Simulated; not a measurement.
# FeSb: the cost of one run

Method: DFT r²SCAN, scalar-relativistic, plane waves, PAW.

The COD entry's cell or inner coordinates are ideal or old and differ from later refinements, so a difference from it is no clean test against experiment.

1 further run of the same task is left out (it didn't finish).

**1. The starting structure**

It takes space group P6_3/mmc (No. 194, hexagonal). Conventional cell: a = 4.126 Å, b = 4.126 Å, c = 5.050 Å, α = 90.00°, β = 90.00°, γ = 120.00°. Fe (site symmetry -3m) is surrounded by 2 Fe at 2.53 Å and 6 Sb at 2.70 Å. Sb (site symmetry -6m2) has 6 Fe at 2.70 Å as nearest neighbours.

Structure file:

```cif
data_structure
_symmetry_space_group_name_H-M 'P 1'
_symmetry_Int_Tables_number 1
_cell_length_a 4.1259
_cell_length_b 4.1259
_cell_length_c 5.0505
_cell_angle_alpha 90.000
_cell_angle_beta 90.000
_cell_angle_gamma 120.000
_cell_volume 74.46
loop_
_atom_site_label
_atom_site_type_symbol
_atom_site_fract_x
_atom_site_fract_y
_atom_site_fract_z
_atom_site_occupancy
Fe1 Fe 0.00000 0.00000 0.00000 1
Fe2 Fe 0.00000 0.00000 0.50000 1
Sb1 Sb 0.33333 0.66667 0.25000 1
Sb2 Sb 0.66667 0.33333 0.75000 1
```

This cell comes from an earlier session at r²SCAN: 18.614 Å³/atom at 0.00 GPa, on a 12×12×8 mesh.

**2. Antiferromagnetic, in the cell as typed**

File input.yaml:

```yaml
crystal:
  lattice:
    - [4.1259463406, 0.0, 0.0]
    - [-2.0629731703, 3.5731743456, 0.0]
    - [0.0, 0.0, 5.050473861]
  atoms:
    - { symbol: Fe, position: [0.0, 0.0, 0.0], spin: 2.5 }
    - { symbol: Fe, position: [0.0, 0.0, 0.5], spin: -2.5 }
    - { symbol: Sb, position: [0.3333333333, 0.6666666667, 0.25] }
    - { symbol: Sb, position: [0.6666666667, 0.3333333333, 0.75] }
basis:
  ecutwfc: 500
  ecutrho_ratio: 4
kpoints:
  mp_grid: { grid: [12, 12, 8] }
hamiltonian:
  xc: r2scan
scf:
  occupations: { method: gaussian, width: 0.05 }
  lower_state_search: "off"
output:
  forces: true
  stress: true
  eigenvalues: true
  populations: true
magnetization:
  spin_polarized: true
```

The run is started by

```bash
$ dft run input.yaml --threads 2 --pin off --max-ram 5120MiB --backend cpu --events-out ev --progress --plain --runs-dir out
```

Q: Estimate wall time and peak memory on 2 threads of Arm Neoverse V1, shared host.

About 2.1 min, with a peak of 1 GiB.
